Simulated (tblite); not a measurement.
# C5H11BO2S: the cost of one run

Programs: tblite 0.8.0 and PySCF 2.14.0, with density-fitted response routines of our own. Each step states its level of theory. These are calculated values for one molecule in the gas phase, unless marked as measured. Atoms count from 0, in the outputs and in this text.

## Step 1: The starting structure

20 atoms, charge 0, multiplicity 1; geometry from: force field or distance geometry start.

Bonds of the start (Å): C0–C1 1.32, C1–B2 1.60, B2–C3 1.58, B2–C4 1.59, C4–S5 1.77, S5–C6 1.79, S5–O7 1.51, S5–O8 1.48, C0–H9 1.09, C0–H10 1.11, C1–H11 1.07, C3–H12 1.12, C3–H13 1.10, C3–H14 1.14, C4–H15 1.12, C4–H16 1.09, C6–H17 1.11, C6–H18 1.12, C6–H19 1.10.

## Step 2: Relaxing the molecule with GFN2-xTB

The job: settings as JSON, then the geometry in Å.

```
{"job": {"kind": "relax", "xc": "GFN2-xTB", "basis": "xTB"}, "charge": 0, "multiplicity": 1}
C     -2.691200     1.291900    -0.293900
C     -1.585400     0.917700    -0.908900
B     -0.889300    -0.426100    -0.398000
C     -1.927400    -1.518600     0.084900
C      0.482500    -0.223100     0.380200
S      1.834800     0.006500    -0.741300
C      3.300900     0.219600     0.266300
O      2.036700    -1.280500    -1.512600
O      1.665700     1.164900    -1.649000
H     -3.168300     0.741500     0.521300
H     -3.160700     2.226700    -0.657900
H     -1.163000     1.501300    -1.703300
H     -2.850900    -1.443700    -0.543200
H     -1.528900    -2.541000     0.114900
H     -2.293400    -1.170200     1.106800
H      0.392000     0.710700     0.983000
H      0.731100    -1.062200     1.030200
H      3.171000    -0.282000     1.242600
H      3.419800     1.315900     0.477000
H      4.218900    -0.138700    -0.211700
```

Launch:

```sh
$ OMP_NUM_THREADS=1 python probes_run.py task.json out
```

This one command runs all jobs of the session in turn.

Q: Estimate the wall time of this first job on 1 thread of Arm Neoverse V1, shared host.

About 1.1 s.
